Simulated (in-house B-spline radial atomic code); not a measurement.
# Ni⁵⁺: excited configurations

How much energy does it take to promote electrons of Ni⁵⁺ to other shells? Each configuration is solved by itself and compared with the reference.

The numbers are computed with in-house B-spline radial atomic code version 1 (non-relativistic Hartree-Fock, average of configuration, point nucleus, basis-set limit), except any that are marked as measured or tabulated.

## Step 1: The system

| Property | Result |
| --- | --- |
| element | nickel (Z = 28) |
| charge | +5 |
| electrons | 23 |
| configuration | [Ar] 3d5 |
| Hamiltonian | non-relativistic |
| nucleus | point |

Outer shells as boxes (Hund's rule):

[Ar] 3d5
```
[Ar] core
3d [↑ ][↑ ][↑ ][↑ ][↑ ]
```

The boxes draw the filling by Hund's rule, which heavy ions in jj coupling don't follow; these runs average over all states of the configuration.

Settings, as recorded:

```ini
Z = 28
electrons = 23.0
configuration = [Ar] 3d5
hamiltonian = nr
method = hf
spin_polarised = False
```

The reference is known from an earlier run: -1499.770971 hartree in all. Up to eight levels, counted from the top:

```tsv
orbital	occupation	energy (eV)	<r> (bohr)
1s	2	-8408.62	0.05481
2s	2	-1125.95	0.2469
2p	6	-990.40	0.2161
3s	2	-219.90	0.7270
3p	6	-174.72	0.7481
3d	5	-106.15	0.7886
```

## Step 2: [Ne] 3s2 3p5 3d4 4f1 5f1

Settings, as recorded:

```ini
Z = 28
electrons = 23.0
configuration = [Ne] 3s2 3p5 3d4 4f1 5f1
hamiltonian = nr
method = hf
spin_polarised = False
```

Main fields of the result record, rounded:

```text
status: converged
scf [iteration, energy, orbital gradient]:
  - [1, -1471.24072595, 0.998]
  - [2, -1487.85059946, 0.398]
  - [3, -1490.50114581, 0.137]
  - [4, -1490.9447393, 0.046]
  - [5, -1491.01094105, 0.015]
  - [6, -1491.02362296, 0.0025]
  - [7, -1491.02477087, 0.00248]
  - [8, -1491.02478588, 0.00239]
  - [9, -1491.02499119, 0.000282]
  - [10, -1491.02499318, 2.23e-05]
  - [11, -1491.02499321, 1.85e-06]
  - [12, -1491.02499321, 2.54e-07]
energy [hartree]: {"total": -1491.02499321, "kinetic": 1491.02500986, "nuclear": -3457.17788416, "coulomb": 529.871726412, "exact_exchange": -54.7438453281}
orbitals [hartree, bohr; first row names the columns]:
  - ["name", "occ", "eps", "<r>"]
  - ["1s", 2.0, -310.75932, 0.054808]
  - ["2s", 2.0, -43.038438, 0.24661]
  - ["2p", 6.0, -38.061461, 0.21612]
  - ["3s", 2.0, -9.2903484, 0.70865]
  - ["3p", 5.0, -7.6895158, 0.72059]
  - ["3d", 4.0, -5.1895528, 0.72531]
  - ["4f", 1.0, -1.2905393, 2.2455]
  - ["5f", 1.0, -0.85580523, 4.9754]
sum_r [bohr^k]: {"-1": 123.4706, "1": 17.04185, "2": 39.62318}
energy_minus_base [hartree]: 8.74597743
```

It took 0.13 s on 1 thread, shared host.

energy_minus_base is the energy less that of the reference run.

## Step 3: Configuration [Ar] 3d3 4d1 5p1

Settings, as recorded:

```ini
Z = 28
electrons = 23.0
configuration = [Ar] 3d3 4d1 5p1
hamiltonian = nr
method = hf
spin_polarised = False
```

Result record:

```text
status: converged
scf [iteration, energy, orbital gradient]:
  - [1, -1476.62174408, 0.964]
  - [2, -1492.21962379, 0.393]
  - [3, -1494.13694821, 0.14]
  - [4, -1494.39299075, 0.049]
  - [5, -1494.42882476, 0.0142]
  - [6, -1494.43178256, 0.000991]
  - [7, -1494.43179503, 8.57e-05]
  - [8, -1494.43179513, 9.67e-06]
  - [9, -1494.43179513, 3.41e-07]
  - [10, -1494.43179513, 6.25e-09]
energy [hartree]: {"total": -1494.43179513, "kinetic": 1494.43179442, "nuclear": -3467.5154126, "coulomb": 534.526738173, "exact_exchange": -55.8749151236}
orbitals [hartree, bohr; first row names the columns]:
  - ["name", "occ", "eps", "<r>"]
  - ["1s", 2.0, -310.42407, 0.054816]
  - ["2s", 2.0, -42.858526, 0.24677]
  - ["2p", 6.0, -37.870575, 0.21591]
  - ["3s", 2.0, -9.237319, 0.70879]
  - ["3p", 6.0, -7.5348202, 0.72241]
  - ["3d", 3.0, -5.1030792, 0.72012]
  - ["4d", 1.0, -1.787724, 2.2114]
  - ["5p", 1.0, -1.2108168, 3.6187]
sum_r [bohr^k]: {"-1": 123.8398, "1": 15.64115, "2": 27.27834}
energy_minus_base [hartree]: 5.33917551
```

Wall time 0.09 s (1 thread, shared host).

## Step 4: Configuration [Ne] 3s2 3p4 3d5 4p1 5d1

Settings, as recorded:

```ini
Z = 28
electrons = 23.0
configuration = [Ne] 3s2 3p4 3d5 4p1 5d1
hamiltonian = nr
method = hf
spin_polarised = False
```

Result record:

```text
status: converged
scf [iteration, energy, orbital gradient]:
  - [1, -1469.03062796, 1.01]
  - [2, -1486.64492636, 0.433]
  - [3, -1489.39514277, 0.149]
  - [4, -1489.74275139, 0.0487]
  - [5, -1489.78300926, 0.0171]
  - [6, -1489.78813236, 0.0015]
  - [7, -1489.78815964, 7.95e-05]
  - [8, -1489.7881597, 8.56e-06]
  - [9, -1489.7881597, 5.04e-07]
  - [10, -1489.7881597, 1.73e-08]
energy [hartree]: {"total": -1489.7881597, "kinetic": 1489.7881582, "nuclear": -3458.21641128, "coulomb": 532.713496611, "exact_exchange": -54.0734032423}
orbitals [hartree, bohr; first row names the columns]:
  - ["name", "occ", "eps", "<r>"]
  - ["1s", 2.0, -310.68964, 0.0548]
  - ["2s", 2.0, -42.849201, 0.24657]
  - ["2p", 6.0, -37.879587, 0.21613]
  - ["3s", 2.0, -9.064886, 0.71087]
  - ["3p", 4.0, -7.569385, 0.72102]
  - ["3d", 5.0, -4.995431, 0.73041]
  - ["4p", 1.0, -2.4479965, 1.8745]
  - ["5d", 1.0, -0.96039674, 4.2504]
sum_r [bohr^k]: {"-1": 123.5077, "1": 15.9823, "2": 31.55474}
energy_minus_base [hartree]: 9.98281093
```

It took 0.13 s on 1 thread, shared host.

Radial density 4πr²n(r) and radial functions P(r) = rR(r):

```tsv
r (bohr)	4πr²n	3d	4p	5d
0.00480	3.311	0.0000	0.0023	0.0000
0.00732	6.688	0.0001	0.0051	0.0000
0.0112	12.61	0.0004	0.0113	0.0001
0.0171	21.18	0.0012	0.0243	0.0003
0.0261	30.07	0.0039	0.0499	0.0010
0.0398	33.70	0.0123	0.0958	0.0031
0.0607	29.25	0.0367	0.1663	0.0092
0.0927	26.81	0.1008	0.2449	0.0253
0.142	35.57	0.2483	0.2675	0.0618
0.216	34.81	0.5169	0.1305	0.1264
0.330	18.36	0.8847	-0.1923	0.2056
0.504	16.73	1.1564	-0.4418	0.2274
0.769	14.36	1.0621	-0.1923	0.0837
1.17	4.112	0.6150	0.4966	-0.2256
1.79	1.109	0.1807	0.8569	-0.3845
2.74	0.2162	0.0196	0.4553	0.0829
4.18	0.3503	0.0018	0.0684	0.5879
6.38	0.08179	0.0007	0.0018	0.2860
9.74	0.0004658	0.0000	0.0000	0.0216
14.9	1.453e-08	0.0000	0.0000	0.0001
```

On the record's full grid the radial density has clear maxima near r = 0.040, 0.17, 0.62, 4.2 bohr.

X-ray form factor of the spherical density:

```tsv
sinθ/λ (1/Å)	f (electrons)
0	23.000
0.1	21.383
0.2	19.342
0.3	17.044
0.4	14.744
0.6	10.959
0.8	8.436
1	6.983
1.4	5.377
1.8	4.120
2.5	2.476
4	1.282
6	0.874
```

## Step 5: [Ne] 3s2 3p5 3d4 4s1 4f1

Settings, as recorded:

```ini
Z = 28
electrons = 23.0
configuration = [Ne] 3s2 3p5 3d4 4s1 4f1
hamiltonian = nr
method = hf
spin_polarised = False
```

Result record:

```text
status: converged
scf [iteration, energy, orbital gradient]:
  - [1, -1473.70856812, 1.04]
  - [2, -1489.83949012, 0.462]
  - [3, -1492.61742457, 0.152]
  - [4, -1492.93244083, 0.0492]
  - [5, -1492.96580569, 0.0172]
  - [6, -1492.97055251, 0.000816]
  - [7, -1492.97056598, 4.64e-05]
  - [8, -1492.97056601, 2.26e-06]
  - [9, -1492.97056601, 4.58e-08]
energy [hartree]: {"total": -1492.97056601, "kinetic": 1492.97056599, "nuclear": -3467.98996856, "coulomb": 536.896423089, "exact_exchange": -54.8475865283}
orbitals [hartree, bohr; first row names the columns]:
  - ["name", "occ", "eps", "<r>"]
  - ["1s", 2.0, -310.40033, 0.054808]
  - ["2s", 2.0, -42.706147, 0.24661]
  - ["2p", 6.0, -37.720706, 0.21616]
  - ["3s", 2.0, -8.9979941, 0.70909]
  - ["3p", 5.0, -7.3862645, 0.72256]
  - ["3d", 4.0, -4.8818915, 0.72964]
  - ["4s", 1.0, -2.7522257, 1.746]
  - ["4f", 1.0, -1.1774382, 2.7467]
sum_r [bohr^k]: {"-1": 123.8568, "1": 14.3421, "2": 19.14162}
energy_minus_base [hartree]: 6.80040463
```

Run time: 0.09 s. Hardware: 1 thread, shared host.

## Step 6: Energies above the reference

| net move | configuration | energy above the reference (eV) | largest <r> (bohr) |
| --- | --- | --- | --- |
| 2×3d → 4d, 5p | [Ar] 3d3 4d1 5p1 | 145.29 | 3.62 |
| 3d, 3p → 4f, 4s | [Ne] 3s2 3p5 3d4 4s1 4f1 | 185.05 | 2.75 |
| 3d, 3p → 4f, 5f | [Ne] 3s2 3p5 3d4 4f1 5f1 | 237.99 | 4.98 |
| 2×3p → 4p, 5d | [Ne] 3s2 3p4 3d5 4p1 5d1 | 271.65 | 4.25 |

**Reading.** The energies run from 145.29 eV (2×3d → 4d, 5p) to 271.65 eV (2×3p → 4p, 5d). 4 of them lie more than 2 % above the ionisation threshold that Koopmans' theorem gives (106.15 eV), where such states can decay by emitting an electron. Two partly filled shells share a symmetry and can mix in the average, which may lower the energy, for: 2×3d → 4d, 5p; 3d, 3p → 4f, 5f; 2×3p → 4p, 5d. These are averages over configurations, without correlation, not spectroscopic levels.
